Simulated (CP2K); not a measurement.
**CH6AlNO (SMILES [CH3][Al]([NH2])[OH]) at BLYP-D3(BJ)/DZVP-MOLOPT-SR-GTH (core potential)**

Aim: the vertical ionisation energy of CH6AlNO at BLYP-D3(BJ)/DZVP-MOLOPT-SR-GTH (core potential), from 2 runs. 

Program for the calculation: CP2K 2026.2.

## Step 1: The structure to begin with

CH6AlNO: 10 atoms, total charge 0, spin state singlet. SMILES: `[CH3][Al]([NH2])[OH]`. The coordinates come from a PBE0-D4/def2-TZVP relaxation. This is one conformer, not always the lowest.

Bond lengths: C1–Al2 1.941 Å, Al2–N3 1.771 Å, Al2–O4 1.701 Å, C1–H5 1.094 Å, C1–H6 1.094 Å, C1–H7 1.093 Å, N3–H8 1.007 Å, N3–H9 1.006 Å, O4–H10 0.955 Å. Some angles: C1–Al2–N3 121.8°, C1–Al2–O4 118.1°, N3–Al2–O4 120.1°, Al2–C1–H5 111.0°, Al2–C1–H6 110.9°, Al2–C1–H7 112.4°, Al2–N3–H8 123.8°, Al2–N3–H9 126.3°, Al2–O4–H10 124.7°, H5–C1–H6 106.7°.

## Step 2: The energy at BLYP-D3(BJ)/DZVP-MOLOPT-SR-GTH (core potential)

qs.inp

```
&FORCE_EVAL
 METHOD Quickstep
 &DFT
  BASIS_SET_FILE_NAME BASIS_MOLOPT
  POTENTIAL_FILE_NAME GTH_POTENTIALS
  CHARGE 0
  MULTIPLICITY 1
  &QS
   METHOD GPW
   EPS_DEFAULT 1.0E-10
  &END QS
  &MGRID
   CUTOFF 400
   REL_CUTOFF 50
   NGRIDS 4
  &END MGRID
  &POISSON
   PERIODIC NONE
   POISSON_SOLVER MULTIPOLE
  &END POISSON
  # SCF settings
  &SCF
   SCF_GUESS ATOMIC
   EPS_SCF 1.0E-06
   MAX_SCF 80
   ADDED_MOS 10
   &DIAGONALIZATION
    ALGORITHM STANDARD
   &END DIAGONALIZATION
   &MIXING
    METHOD BROYDEN_MIXING
    ALPHA 0.3
    NBUFFER 8
   &END MIXING
  &END SCF
  &XC
   &XC_FUNCTIONAL BLYP
   &END XC_FUNCTIONAL
   &VDW_POTENTIAL
    POTENTIAL_TYPE PAIR_POTENTIAL
    &PAIR_POTENTIAL
     TYPE DFTD3(BJ)
     PARAMETER_FILE_NAME dftd3.dat
     REFERENCE_FUNCTIONAL BLYP
     R_CUTOFF 15
    &END PAIR_POTENTIAL
   &END VDW_POTENTIAL
  &END XC
  # extra output
  &PRINT
   &MOMENTS
    PERIODIC F
    REFERENCE COM
    MAX_MOMENT 1
   &END MOMENTS
   &MO ON
    ENERGIES T
    OCCUPATION_NUMBERS T
    NDIGITS 6
    &EACH
     QS_SCF 0
    &END EACH
    ADD_LAST NUMERIC
   &END MO
   &HIRSHFELD OFF
   &END HIRSHFELD
  &END PRINT
 &END DFT
 &SUBSYS
  # box in angstrom
  &CELL
   ABC [angstrom] 11.6 11.2 9.4
   PERIODIC NONE
  &END CELL
  &COORD
   UNIT bohr
   C     -2.3740629     2.0019759    -0.1509891
   Al     0.6804904    -0.0222988    -0.2908289
   N      0.9401387    -2.9355006     1.3356584
   O      3.1479058     1.0799785    -2.0303217
   H     -3.0760962     2.4129913    -2.0509198
   H     -2.0119914     3.8240498     0.7557015
   H     -3.8890564     1.0688291     0.8970530
   H     -0.4531563    -3.6864777     2.3920153
   H      2.4591006    -4.0799187     1.3596579
   H      4.7335750     0.2394283    -2.2111685
  &END COORD
  &TOPOLOGY
   &CENTER_COORDINATES
   &END CENTER_COORDINATES
  &END TOPOLOGY
  &KIND C
   BASIS_SET DZVP-MOLOPT-SR-GTH-q4
   POTENTIAL GTH-BLYP-q4
  &END KIND
  &KIND Al
   BASIS_SET DZVP-MOLOPT-SR-GTH-q3
   POTENTIAL GTH-BLYP-q3
  &END KIND
  &KIND N
   BASIS_SET DZVP-MOLOPT-SR-GTH-q5
   POTENTIAL GTH-BLYP-q5
  &END KIND
  &KIND O
   BASIS_SET DZVP-MOLOPT-SR-GTH-q6
   POTENTIAL GTH-BLYP-q6
  &END KIND
  &KIND H
   BASIS_SET DZVP-MOLOPT-SR-GTH-q1
   POTENTIAL GTH-BLYP-q1
  &END KIND
 &END SUBSYS
&END FORCE_EVAL

&GLOBAL
 PROJECT_NAME qs
 RUN_TYPE ENERGY
 PRINT_LEVEL MEDIUM
&END GLOBAL
```

Command:

```bash
OMP_NUM_THREADS=1 cp2k.psmp -i qs.inp -o qs.out
```

What it wrote:

```text
CP2K| version string:                                       CP2K version 2026.2
[...]
 GLOBAL| Method name                                                        CP2K
[...]
 GLOBAL| Run type                                                         ENERGY
[...]
 DFT| Spin restricted Kohn-Sham (RKS) calculation                            RKS
 DFT| Multiplicity                                                             1
[...]
 DFT| Charge                                                                   0
[...]
 FUNCTIONAL| BECKE88:
 FUNCTIONAL| LYP:
[...]
 QS| Method:                                                                 GPW
[...]
 QS| Density cutoff [a.u.]:                                                200.0
[...]
 QS| Relative density cutoff [a.u.]:                                        25.0
[...]
                             - Atoms:                                         10
[...]
                             - Spherical basis functions:                     82
[...]
 Number of electrons:                                                         24
[...]
     1 NoMix/Diag. 0.30E+00    1.4     1.26689355       -36.3644164078 -3.64E+01
[...]
    26 Broy./Diag. 0.30E+00    2.2     0.00000065       -37.3140251730 -1.14E-06
  *** SCF run converged in    26 steps ***
[...]
  Overlap energy of the core charge distribution:               0.00000108145972
  Self energy of the core charge distribution:                -94.10680132954198
  Core Hamiltonian energy:                                     27.92288425800572
  Hartree energy:                                              39.63654553267502
  Exchange-correlation energy:                                -10.75454377262189
  Dispersion energy:                                           -0.01211094295776
  Total energy:                                               -37.31402517298117
[...]
                     Mulliken Population Analysis
 #  Atom  Element  Kind  Atomic population                           Net charge
       1     C        1          4.398732                             -0.398732
       2     Al       2          2.164786                              0.835214
       3     N        3          5.407430                             -0.407430
       4     O        4          6.474882                             -0.474882
       5     H        5          0.946067                              0.053933
       6     H        5          0.946414                              0.053586
       7     H        5          0.948474                              0.051526
       8     H        5          0.912022                              0.087978
       9     H        5          0.912849                              0.087151
      10     H        5          0.888342                              0.111658
 # Total charge                             24.000000                 -0.000000
[...]
  Dipole moment [Debye]
    X=  0.2596840E+00 Y= -0.1476557E+01 Z=  0.7828098E+00  Total=      1.6912857
 ENERGY| Total FORCE_EVAL ( QS ) energy [hartree]            -37.314025172981168
[...]
```

It took 56 s on 1 thread of Intel Xeon 6975P-C (Granite Rapids), shared host; peak memory 1.8 GiB.

## Step 3: The doublet cation

molecule.inp

```
&GLOBAL
  PROJECT molecule
  RUN_TYPE ENERGY
  PRINT_LEVEL MEDIUM
&END GLOBAL
&FORCE_EVAL
  METHOD QUICKSTEP
  &DFT
    BASIS_SET_FILE_NAME BASIS_MOLOPT
    POTENTIAL_FILE_NAME GTH_POTENTIALS
    CHARGE 1
    MULTIPLICITY 2
    UKS T
    ! Quickstep
    &QS
      METHOD GPW
      EPS_DEFAULT 1.0E-10
    &END QS
    &MGRID
      CUTOFF 400
      REL_CUTOFF 50
      NGRIDS 4
    &END MGRID
    &POISSON
      PERIODIC NONE
      POISSON_SOLVER MULTIPOLE
    &END POISSON
    ! SCF settings
    &SCF
      SCF_GUESS ATOMIC
      EPS_SCF 1.0E-06
      MAX_SCF 50
      &OT
        MINIMIZER CG
        PRECONDITIONER FULL_ALL
      &END OT
      &OUTER_SCF
        EPS_SCF 1.0E-06
        MAX_SCF 5
      &END OUTER_SCF
    &END SCF
    &XC
      &XC_FUNCTIONAL BLYP
      &END XC_FUNCTIONAL
      &VDW_POTENTIAL
        POTENTIAL_TYPE PAIR_POTENTIAL
        &PAIR_POTENTIAL
          TYPE DFTD3(BJ)
          PARAMETER_FILE_NAME dftd3.dat
          REFERENCE_FUNCTIONAL BLYP
          R_CUTOFF 15
        &END PAIR_POTENTIAL
      &END VDW_POTENTIAL
    &END XC
    &PRINT
      &MOMENTS
        PERIODIC F
        REFERENCE COM
        MAX_MOMENT 1
      &END MOMENTS
      &MO_CUBES
        NLUMO 5
        NHOMO -1
        WRITE_CUBE F
      &END MO_CUBES
      &HIRSHFELD OFF
      &END HIRSHFELD
    &END PRINT
  &END DFT
  &SUBSYS
    ! vacuum box
    &CELL
      ABC 11.6 11.2 9.4
      PERIODIC NONE
    &END CELL
    &COORD
      C     -1.256300     1.059400    -0.079900
      Al     0.360100    -0.011800    -0.153900
      N      0.497500    -1.553400     0.706800
      O      1.665800     0.571500    -1.074400
      H     -1.627800     1.276900    -1.085300
      H     -1.064700     2.023600     0.399900
      H     -2.058000     0.565600     0.474700
      H     -0.239800    -1.950800     1.265800
      H      1.301300    -2.159000     0.719500
      H      2.504900     0.126700    -1.170100
    &END COORD
    &TOPOLOGY
      &CENTER_COORDINATES
      &END CENTER_COORDINATES
    &END TOPOLOGY
    &KIND C
      BASIS_SET DZVP-MOLOPT-SR-GTH-q4
      POTENTIAL GTH-BLYP-q4
    &END KIND
    &KIND Al
      BASIS_SET DZVP-MOLOPT-SR-GTH-q3
      POTENTIAL GTH-BLYP-q3
    &END KIND
    &KIND N
      BASIS_SET DZVP-MOLOPT-SR-GTH-q5
      POTENTIAL GTH-BLYP-q5
    &END KIND
    &KIND O
      BASIS_SET DZVP-MOLOPT-SR-GTH-q6
      POTENTIAL GTH-BLYP-q6
    &END KIND
    &KIND H
      BASIS_SET DZVP-MOLOPT-SR-GTH-q1
      POTENTIAL GTH-BLYP-q1
    &END KIND
  &END SUBSYS
&END FORCE_EVAL
```

Command:

```bash
OMP_NUM_THREADS=1 cp2k.psmp -i molecule.inp -o molecule.out
```

What it wrote:

```text
CP2K| version string:                                       CP2K version 2026.2
[...]
 GLOBAL| Method name                                                        CP2K
[...]
 GLOBAL| Run type                                                         ENERGY
[...]
 DFT| Spin unrestricted (spin-polarized) Kohn-Sham calculation               UKS
 DFT| Multiplicity                                                             2
[...]
 DFT| Charge                                                                   1
[...]
 FUNCTIONAL| BECKE88:
 FUNCTIONAL| LYP:
[...]
 QS| Method:                                                                 GPW
[...]
 QS| Density cutoff [a.u.]:                                                200.0
[...]
 QS| Relative density cutoff [a.u.]:                                        25.0
[...]
                             - Atoms:                                         10
[...]
                             - Spherical basis functions:                     82
[...]
 Number of electrons:                                                         12
[...]
     1 OT CG       0.15E+00    2.7     0.09840177       -34.9432865195 -3.49E+01
[...]
    39 OT CG       0.26E+00    3.2     0.00000064       -36.9756758658 -2.65E-10
  *** SCF run converged in    39 steps ***
[...]
  Overlap energy of the core charge distribution:               0.00000108145984
  Self energy of the core charge distribution:                -94.10680132954198
  Core Hamiltonian energy:                                     27.65507418086233
  Hartree energy:                                              39.92693167968566
  Exchange-correlation energy:                                -10.43877053531094
  Dispersion energy:                                           -0.01211094292635
  Total energy:                                               -36.97567586577144
[...]
                     Mulliken Population Analysis
 #  Atom  Element  Kind  Atomic population (alpha,beta) Net charge  Spin moment
       1     C        1         2.209647     2.097811    -0.307458     0.111836
       2     Al       2         1.000746     0.993236     1.006018     0.007510
       3     N        3         2.886977     2.211712    -0.098688     0.675265
       4     O        4         3.273411     3.053810    -0.327221     0.219601
       5     H        5         0.459027     0.452579     0.088394     0.006448
       6     H        5         0.456573     0.457017     0.086410    -0.000444
       7     H        5         0.462161     0.458266     0.079573     0.003895
       8     H        5         0.415911     0.426850     0.157240    -0.010939
       9     H        5         0.417418     0.427392     0.155190    -0.009974
      10     H        5         0.418129     0.421328     0.160543    -0.003199
 # Total charge and spin       12.000000    11.000000     1.000000     1.000000
[...]
 HOMO - LUMO gap [eV] :    0.062652
 ENERGY| Total FORCE_EVAL ( QS ) energy [hartree]            -36.975675865771436
[...]
```

It took 3.2 min on 1 thread of Intel Xeon 6975P-C (Granite Rapids), shared host; peak memory 1.3 GiB.

## Step 4: Outcome

Level: BLYP-D3(BJ)/DZVP-MOLOPT-SR-GTH (core potential).

| quantity | value |
| --- | --- |
| singlet CH6AlNO: total energy | -37.31403 Eh |
| singlet CH6AlNO: dipole moment | 1.69 D |
| singlet CH6AlNO: HOMO energy | -5.70 eV |
| singlet CH6AlNO: LUMO energy | 0.04 eV |
| singlet CH6AlNO: HOMO–LUMO gap | 5.73 eV |
| singlet CH6AlNO: dispersion energy | -31.80 kJ/mol |
| doublet cation: total energy | -36.97568 Eh |
| doublet cation: HOMO energy (highest over α and β) | -12.46 eV |
| doublet cation: LUMO energy (lowest over α and β) | -12.40 eV |
| doublet cation: dispersion energy | -31.80 kJ/mol |
| doublet cation: ⟨S²⟩ | 0.757 |
| vertical ionisation energy (to the doublet cation) | 9.207 eV |

In words: Removing an electron at fixed nuclei costs 9.21 eV (212 kcal/mol). The negative HOMO energy of the first species, 5.70 eV, lies 3.51 eV below that difference.
